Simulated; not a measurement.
# SnTe: response at fixed volumes, part 2 of 2

The task, for SnTe: find the volume at zero pressure and see how it responds at chosen volumes.

DFT LDA, scalar-relativistic, plane waves, PAW. Earlier steps stand in the parts before. The cell was made up by rule, so the compound may not exist in this form.

## 7. Elastic constants at 0.936 V0

Input file input.yaml:

```yaml
crystal:
  lattice:
    - [0.0, 3.045, 3.045]
    - [3.045, 0.0, 3.045]
    - [3.045, 3.045, 0.0]
  atoms:
    - { symbol: Sn, position: [0.0, 0.0, 0.0] }
    - { symbol: Te, position: [0.5, 0.5, 0.5] }
basis:
  ecutwfc: 420
kpoints:
  mp_grid: { grid: [10, 10, 10] }
hamiltonian:
  xc: lda
scf:
  occupations: { method: fixed }
output:
  forces: true
  stress: true
  eigenvalues: true
elastic:
  mode: relaxed_ion
  stencil: two_point
```

Launch:

```bash
> dft run input.yaml --threads 1 --pin off --max-ram 1228MiB --backend cpu --events-out ev --progress --plain --runs-dir out
```

Output:

```text
Warning: RAYON_NUM_THREADS=1 ignored (pool sized by the plan → 1); use --threads N
Engine: dft, x86_64-unknown-linux-gnu
Pseudopotentials: kind: paw
Pseudopotential: Sn, paw, valence charge 14, recommended cutoff 420 eV (normal), Sn.paw
Pseudopotential: Te, paw, valence charge 16, recommended cutoff 420 eV (normal), Te.paw
Functional definition: SPW92
  exchange = slater_x
  correlation = pw_c
Crystal: 2 atoms, lattice volume = 56.467 Å³
Basis set: ecut = 420 eV, 1067 PW (Γ)
Bands: 19, of which v1, the nominal top of the filled ones, is band 15 counted from 1 (14 counted from 0)
Symmetry: 48 space group operations
Space group: Fm-3m (ITA 225), of the structure as read, at distance tolerance 3.8e-5 Å
k-points: 47 of 1000
Non-local potential: Sn, projectors of the file, l = 0: 2, l = 1: 2, l = 2: 2, l = 3: 2
Non-local potential: Te, projectors of the file, l = 0: 2, l = 1: 2, l = 2: 2, l = 3: 2
PAW form: soft (Blöchl's): semilocal exchange-correlation on the pseudo side does not see the compensation charge
PAW frozen core: Sn, regenerated for the run's functional, and the local potential with it (the file was generated under x = pbe(κ = 0.804, μ = 0.2195149727645171), c = pbe(β = 0.06672455060314922))
PAW frozen core: Te, regenerated for the run's functional, and the local potential with it (the file was generated under x = pbe(κ = 0.804, μ = 0.2195149727645171), c = pbe(β = 0.06672455060314922))
PAW one-centre angular grid: Sn, 590 points (default); XC on 64 Gauss nodes
PAW one-centre angular grid: Te, 590 points (default); XC on 64 Gauss nodes
Initial density: superposition of atomic densities (neutral atoms: chi_scale 0, normalization atom), corrected by the library's trained network
Initial wavefunctions: pseudopotential atomic-orbital guess
Functional: x = slater, c = lda
SCF iter   1: F=—  HF=-12707.231574 eV  |F-HF|=—  |Δ(HF+E_count)|=         —  Δρ=5.79e-3  dr2=7.92e-3  ethr=1.77e-3  ⟨swp⟩=4.8  Hψ=3892  notcnv=0  defer=85
preconditioner: auto → none  [insulator: Δε(μ)=0.295 eV  Ē_g=17.129 eV  n_scr=14 (ndim 8)  ℏωp=22.1 eV  f_vac=0.003  ε∞_Penn≈2.7]
SCF iter   2: F=—  HF=-12707.226650 eV  |F-HF|=—  |Δ(HF+E_count)|=   4.92e-3  Δρ=2.40e-3  dr2=1.33e-3  ethr=2.64e-5  ⟨swp⟩=2.1  Hψ=1764  notcnv=0  defer=90
SCF iter   3: F=—  HF=-12707.226267 eV  |F-HF|=—  |Δ(HF+E_count)|=   3.84e-4  Δρ=4.90e-4  dr2=2.82e-4  ethr=4.45e-6  ⟨swp⟩=2.1  Hψ=1700  notcnv=0  defer=90
SCF iter   4: F=—  HF=-12707.226151 eV  |F-HF|=—  |Δ(HF+E_count)|=   1.16e-4  Δρ=1.17e-4  dr2=6.77e-6  ethr=9.39e-7  ⟨swp⟩=2.5  Hψ=1683  notcnv=0  defer=87
SCF iter   5: F=—  HF=-12707.226147 eV  |F-HF|=—  |Δ(HF+E_count)|=   4.31e-6  Δρ=6.56e-5  dr2=1.48e-6  ethr=2.26e-8  ⟨swp⟩=2.0  Hψ=1598  notcnv=0  defer=5
SCF iter   6: F=—  HF=-12707.226148 eV  |F-HF|=—  |Δ(HF+E_count)|=   1.86e-6  Δρ=1.04e-5  dr2=3.54e-8  ethr=4.92e-9  ⟨swp⟩=2.0  Hψ=1598  notcnv=0
SCF iter   7: F=—  HF=-12707.226148 eV  |F-HF|=—  |Δ(HF+E_count)|=   1.00e-8  Δρ=1.26e-6  dr2=5.02e-10  ethr=1.18e-10  ⟨swp⟩=2.0  Hψ=1593  notcnv=0
SCF iter   8: F=—  HF=-12707.226148 eV  |F-HF|=—  |Δ(HF+E_count)|=  6.18e-11  Δρ=8.44e-8  dr2=2.59e-12  ethr=1.67e-12  ⟨swp⟩=2.0  Hψ=1583  notcnv=0
SCF iter   9: F=-12707.226148 eV  HF=-12707.226148 eV  |F-HF|=3.64e-12  |Δ(HF+E_count)|=  1.82e-12  Δρ=2.05e-9  dr2=1.49e-15  ethr=1.00e-12  ⟨swp⟩=5.6  Hψ=5288  notcnv=0
SCF 1 converged in 9 iterations: F = -12707.226148 eV  dr2 = 1.49e-15
Crystal: 2 atoms, lattice volume = 56.354 Å³
Symmetry: 16 space group operations
k-points: 102 of 1000
Initial density: handed on by an earlier stage of this run
Initial wavefunctions: those handed on with the density
iter 1 solved again at ethr=1.86e-8 eV; its pass at ethr=3.10e-3 eV (dr2=5.59e-6 eV) is discarded
SCF iter   1: F=—  HF=-12707.223057 eV  |F-HF|=—  |Δ(HF+E_count)|=         —  Δρ=9.66e-5  dr2=7.79e-6  ethr=1.86e-8  ⟨swp⟩=3.0  Hψ=11144  notcnv=0  defer=167
preconditioner: auto → none  [insulator: Δε(μ)=0.292 eV  Ē_g=17.176 eV  n_scr=14 (ndim 8)  ℏωp=22.1 eV  f_vac=0.001  ε∞_Penn≈2.7]
SCF iter   2: F=—  HF=-12707.223053 eV  |F-HF|=—  |Δ(HF+E_count)|=   3.88e-6  Δρ=3.53e-5  dr2=8.34e-7  ethr=1.86e-8  ⟨swp⟩=2.0  Hψ=2446  notcnv=0  defer=78
SCF iter   3: F=—  HF=-12707.223054 eV  |F-HF|=—  |Δ(HF+E_count)|=   9.45e-7  Δρ=1.27e-5  dr2=1.28e-7  ethr=2.78e-9  ⟨swp⟩=2.9  Hψ=3395  notcnv=0  defer=7
SCF iter   4: F=—  HF=-12707.223054 eV  |F-HF|=—  |Δ(HF+E_count)|=   3.16e-8  Δρ=3.06e-6  dr2=3.86e-9  ethr=4.28e-10  ⟨swp⟩=2.2  Hψ=2623  notcnv=0  defer=7
SCF iter   5: F=—  HF=-12707.223054 eV  |F-HF|=—  |Δ(HF+E_count)|=  5.26e-10  Δρ=3.09e-7  dr2=2.17e-11  ethr=1.29e-11  ⟨swp⟩=2.3  Hψ=2631  notcnv=0  defer=6
SCF iter   6: F=—  HF=-12707.223054 eV  |F-HF|=—  |Δ(HF+E_count)|=  3.64e-12  Δρ=4.69e-8  dr2=9.56e-13  ethr=7.25e-14 (applied; sched 1.00e-12)  ⟨swp⟩=2.0  Hψ=3196  notcnv=0  defer=6
SCF iter   7: F=-12707.223054 eV  HF=-12707.223054 eV  |F-HF|=1.82e-12  |Δ(HF+E_count)|=  1.82e-12  Δρ=7.81e-9  dr2=2.73e-14  ethr=1.00e-12  ⟨swp⟩=5.2  Hψ=7147  notcnv=0
SCF 2 converged in 7 iterations: F = -12707.223054 eV  dr2 = 2.73e-14
Crystal: 2 atoms, lattice volume = 56.580 Å³
iter 1 solved again at ethr=2.37e-12 eV; its pass at ethr=3.10e-3 eV (dr2=7.12e-10 eV) is discarded
SCF iter   1: F=—  HF=-12707.228958 eV  |F-HF|=—  |Δ(HF+E_count)|=         —  Δρ=1.67e-6  dr2=6.62e-10  ethr=2.37e-12  ⟨swp⟩=3.5  Hψ=10819  notcnv=0  defer=104
preconditioner: auto → none  [insulator: Δε(μ)=0.297 eV  Ē_g=17.160 eV  n_scr=14 (ndim 8)  ℏωp=22.1 eV  f_vac=0.001  ε∞_Penn≈2.7]
SCF iter   2: F=—  HF=-12707.228958 eV  |F-HF|=—  |Δ(HF+E_count)|=  1.62e-10  Δρ=7.71e-7  dr2=1.24e-10  ethr=2.21e-12  ⟨swp⟩=2.0  Hψ=3466  notcnv=0  defer=104
SCF iter   3: F=—  HF=-12707.228958 eV  |F-HF|=—  |Δ(HF+E_count)|=  3.64e-12  Δρ=8.98e-8  dr2=1.69e-12  ethr=4.15e-13 (applied; sched 1.00e-12)  ⟨swp⟩=2.4  Hψ=3492  notcnv=0  defer=104
SCF iter   4: F=—  HF=-12707.228958 eV  |F-HF|=—  |Δ(HF+E_count)|=  3.64e-12  Δρ=1.48e-8  dr2=1.45e-13  ethr=1.00e-12  ⟨swp⟩=5.6  Hψ=7624  notcnv=0
SCF iter   5: F=-12707.228958 eV  HF=-12707.228958 eV  |F-HF|=0.00e0  |Δ(HF+E_count)|=    0.00e0  Δρ=3.38e-9  dr2=1.14e-14  ethr=1.00e-12  ⟨swp⟩=4.9  Hψ=6624  notcnv=0
SCF 3 converged in 5 iterations: F = -12707.228958 eV  dr2 = 1.14e-14
Symmetry: 8 space group operations
k-points: 171 of 1000
iter 1 solved again at ethr=1.33e-9 eV; its pass at ethr=3.10e-3 eV (dr2=4.00e-7 eV) is discarded
SCF iter   1: F=—  HF=-12707.226129 eV  |F-HF|=—  |Δ(HF+E_count)|=         —  Δρ=1.97e-5  dr2=2.27e-7  ethr=1.33e-9  ⟨swp⟩=3.0  Hψ=18491  notcnv=0  defer=213
preconditioner: auto → none  [insulator: Δε(μ)=0.284 eV  Ē_g=17.167 eV  n_scr=14 (ndim 8)  ℏωp=22.1 eV  f_vac=0.001  ε∞_Penn≈2.7]
SCF iter   2: F=—  HF=-12707.226129 eV  |F-HF|=—  |Δ(HF+E_count)|=   2.28e-8  Δρ=9.18e-6  dr2=3.54e-8  ethr=7.57e-10  ⟨swp⟩=1.7  Hψ=3638  notcnv=0  defer=213
SCF iter   3: F=—  HF=-12707.226129 eV  |F-HF|=—  |Δ(HF+E_count)|=   7.11e-9  Δρ=1.53e-6  dr2=7.86e-10  ethr=1.18e-10  ⟨swp⟩=2.0  Hψ=3921  notcnv=0  defer=213
SCF iter   4: F=—  HF=-12707.226129 eV  |F-HF|=—  |Δ(HF+E_count)|=  4.15e-10  Δρ=1.00e-7  dr2=9.28e-12  ethr=2.62e-12  ⟨swp⟩=1.8  Hψ=3819  notcnv=0  defer=213
SCF iter   5: F=—  HF=-12707.226129 eV  |F-HF|=—  |Δ(HF+E_count)|=  1.82e-12  Δρ=5.78e-8  dr2=4.31e-12  ethr=3.09e-14 (applied; sched 1.00e-12)  ⟨swp⟩=2.0  Hψ=5815  notcnv=0  defer=213
SCF iter   6: F=—  HF=-12707.226129 eV  |F-HF|=—  |Δ(HF+E_count)|=  1.82e-12  Δρ=1.87e-8  dr2=4.03e-13  ethr=1.44e-14 (applied; sched 1.00e-12)  ⟨swp⟩=2.4  Hψ=4056  notcnv=0  defer=213
SCF iter   7: F=-12707.226129 eV  HF=-12707.226129 eV  |F-HF|=0.00e0  |Δ(HF+E_count)|=    0.00e0  Δρ=3.99e-9  dr2=1.46e-14  ethr=1.00e-12  ⟨swp⟩=5.0  Hψ=10985  notcnv=0
SCF 4 converged in 7 iterations: F = -12707.226129 eV  dr2 = 1.46e-14
iter 1 solved again at ethr=1.00e-12 eV; its pass at ethr=3.10e-3 eV (dr2=1.75e-10 eV) is discarded
SCF iter   1: F=—  HF=-12707.226129 eV  |F-HF|=—  |Δ(HF+E_count)|=         —  Δρ=1.10e-6  dr2=1.48e-10  ethr=1.00e-12  ⟨swp⟩=3.1  Hψ=17464  notcnv=0  defer=173
SCF iter   2: F=—  HF=-12707.226129 eV  |F-HF|=—  |Δ(HF+E_count)|=  6.18e-11  Δρ=5.06e-7  dr2=3.11e-11  ethr=4.95e-13 (applied; sched 1.00e-12)  ⟨swp⟩=2.0  Hψ=5417  notcnv=0  defer=173
SCF iter   3: F=—  HF=-12707.226129 eV  |F-HF|=—  |Δ(HF+E_count)|=    0.00e0  Δρ=1.03e-7  dr2=3.84e-12  ethr=1.04e-13 (applied; sched 1.00e-12)  ⟨swp⟩=2.0  Hψ=4101  notcnv=0  defer=173
SCF iter   4: F=—  HF=-12707.226129 eV  |F-HF|=—  |Δ(HF+E_count)|=    0.00e0  Δρ=2.70e-8  dr2=2.06e-13  ethr=1.28e-14 (applied; sched 1.00e-12)  ⟨swp⟩=2.4  Hψ=5692  notcnv=0  defer=173
SCF iter   5: F=-12707.226129 eV  HF=-12707.226129 eV  |F-HF|=3.64e-12  |Δ(HF+E_count)|=  3.64e-12  Δρ=6.67e-9  dr2=1.24e-14  ethr=1.00e-12  ⟨swp⟩=4.9  Hψ=11054  notcnv=0
SCF 5 converged in 5 iterations: F = -12707.226129 eV  dr2 = 1.24e-14
SCF converged after 9 iterations
Free energy (F): -12707.226148 eV
Harris-Foulkes:  -12707.226148 eV  (|F-HF|=3.64e-12)
Internal energy: -12707.226148 eV  (E = F + TS)
E sigma→0 (E₀):  -12707.226148 eV
Fermi energy:    10.866327 eV
--- Per-component energies (eV) ---
  E_band       = -319.713531
  E_kinetic    = 371.494754
  E_local      = -2005.726405  (includes V_loc(G=0)·N_el)
  E_nonlocal   = -332.870465
  E_hartree    = 1293.426895
  E_xc         = -505.272498
  E_vxc        = -206.277554  (∫ρ·V_xc dr)
  E_paw        = -8502.195621  (= ΣΔE_a)
  E_vpaw       = -733.187430  (= ΣTr[D̂ρ^β])
  E_aug_tail   = -0.000218  (compensation charges beyond the density's cutoff)
  E_ewald      = -3027.186148
  E_core_change = 1.103559  (= ΣΔE_core)
  E_smearing   = -0.000000  (= −TS)
  E_closure    = 0.000000  (closes the sum)
  Σ components = -12707.226148   (vs F -12707.226148, Δ=0.00e0)
--- Forces (eV/Å), atoms counted from 1 ---
  atom   1  Sn    -0.00000000    -0.00000000     0.00000000
  atom   2  Te     0.00000000    -0.00000000     0.00000000
  max |Σ_I F_I| component: 3.15e-29 eV/Å
--- Stress (GPa, compression-positive) ---
        4.189323      -0.000000      -0.000000
        0.000000       4.189323       0.000000
        0.000000      -0.000000       4.189323
  P = ⅓ Tr σ = 4.1893 GPa (41.893 kbar)
--- Band table (eV; the first three rows and the last of 47) ---
  k-point 0: bands = ["-26.2603", "-26.2603", "-26.2520", "-26.2520", "-26.2520", "-10.8693", "-10.8693", "-10.8548", "-10.8548", "-10.8548", "-2.6676", "6.5717", "8.5797", "8.5797", "8.5797", "14.4896", "14.4896", "14.4896", "15.6403"]
  k-point 1: bands = ["-26.2603", "-26.2603", "-26.2520", "-26.2520", "-26.2520", "-10.8701", "-10.8701", "-10.8546", "-10.8540", "-10.8540", "-2.5699", "5.8771", "8.5948", "8.5948", "9.1048", "13.9536", "13.9536", "13.9937", "15.5414"]
  k-point 2: bands = ["-26.2602", "-26.2602", "-26.2518", "-26.2517", "-26.2517", "-10.8726", "-10.8726", "-10.8542", "-10.8515", "-10.8515", "-2.2855", "4.6445", "8.6497", "8.6497", "9.8313", "12.9797", "12.9797", "13.1068", "15.7101"]
  k-point 46: bands = ["-26.2607", "-26.2595", "-26.2517", "-26.2509", "-26.2499", "-10.8938", "-10.8701", "-10.8535", "-10.8463", "-10.8377", "-0.6139", "3.2392", "5.2222", "5.8279", "9.5677", "12.4733", "14.7436", "16.4488", "17.0759"]
--- Elastic constants: 2 strain directions × 2 members + reference (group order 48) ---
  dense FFT box of the reference and of every strained cell: 30×30×30
  strains applied: 11, 23; error gains: componentwise 1.00 (the most a stress slope's error grows in a printed constant), spectral 1.73 (1 for all six strains in a standard setting)
  C = ∂σ_k/∂η_j (tension-positive GPa; Voigt order 11 22 33 23 13 12):
       192.468      6.652      6.652      0.000     -0.000     -0.000
         6.652    192.468      6.652     -0.000      0.000      0.000
         6.652      6.652    192.468     -0.000      0.000      0.000
        -0.000      0.000      0.000     17.344     -0.000     -0.000
         0.000      0.000     -0.000      0.000     17.344      0.000
        -0.000      0.000     -0.000     -0.000     -0.000     17.344
  reference stress σ⁰ (GPa):     -4.189     -4.189     -4.189     -0.000      0.000      0.000
  C* (energy form; C + prestress term) asymmetry max|C*_kj − C*_jk| = 5.329e-15 GPa — a small one proves nothing (zero by symmetry where the batch's group is 432, −43m or m−3m); a large one is finite-difference/SCF noise where every solve meets its electron count
  moduli (Voigt/Reuss/Hill, GPa): K = 68.59/68.59/68.59   G = 47.57/25.71/36.64   E = 93.30   ν = 0.273
  mechanically stable: yes (min eigenvalue of sym C = 17.34 GPa)
  strain η (Voigt 11):  stress-route row diagonal C_11 = 192.47 GPa, energy-path curvature d²(F+E_count+ΔE)/dδ²/Ω₀ = 192.47 GPa
         δ    σ_11 (GPa)             F (eV)   n_scf  n_hpsi   n_pw
    -2.000e-3      -4.5786      -12707.2230537       7   34622   1113   relax 0 steps, max|allowed force component| 1.48e-30 eV/Å
     2.000e-3      -3.8087      -12707.2289582       5   34065   1120   relax 0 steps, max|allowed force component| 8.14e-31 eV/Å
  strain η (Voigt 23):  stress-route row diagonal C_44 = 17.34 GPa, energy-path curvature d²(F+E_count+ΔE)/dδ²/Ω₀ = 19.45 GPa
         δ    σ_23 (GPa)             F (eV)   n_scf  n_hpsi   n_pw
    -2.000e-3      -0.0347      -12707.2261290       7   54145   1114   relax 0 steps, max|allowed force component| 9.70e-29 eV/Å
     2.000e-3       0.0347      -12707.2261290       5   47146   1114   relax 0 steps, max|allowed force component| 3.27e-29 eV/Å
```

It took 17 s on 1 thread of Intel Xeon 6975P-C (Granite Rapids), shared host; peak memory 0.55 GiB.

The cell stands under 4.2 GPa, so these are stress–strain coefficients at that pressure.

What follows for a polycrystal (Hill averages; density 7.243 g/cm³):

| quantity | value |
| --- | --- |
| bulk modulus B | 68.6 GPa |
| shear modulus G | 36.6 GPa |
| B/G | 1.87 |
| universal anisotropy index | 4.25 |
| sound speeds v_l, v_t | 4027, 2249 m/s |
| Debye temperature Θ | 245 K |

Young's modulus by Cartesian direction:

```
direction  E (GPa)
(1, 0, 0)      192
(0, 1, 0)      192
(0, 0, 1)      192
(1, 1, 0)       59
(1, 0, 1)       59
(0, 1, 1)       59
(1, 1, 1)       48
```

## 8. Summary of results

What follows sums up all 2 parts.

```
                                            quantity                     value
reference volume V0, last point of the coarse search  30.16 Å³/atom at 0.2 GPa
                           pressure, gap at 0.936 V0          4.2 GPa, 0.30 eV
             C11, C12, C44 (relaxed-ion at 0.936 V0)            192, 7, 17 GPa
            B, G, E (Hill) (relaxed-ion at 0.936 V0)            69, 37, 93 GPa
             Poisson ratio (relaxed-ion at 0.936 V0)                      0.27
                       Debye temperature at 0.936 V0                     245 K
   step 6, run with ecutwfc 33.1 Ry (against step 5)             -0.6 meV/atom
```

What this shows: It is stable against strain at 0.936 V0: the least eigenvalue of C is 17 GPa. B/G = 1.87 lies over 1.75, which by Pugh's rule of thumb suggests ductile behaviour (a rule drawn from metals; insulators like this are brittle in practice); Young's modulus ranges from about 48 to 192 GPa with direction. These runs have no spin-orbit coupling; with Te it would split and shift bands.
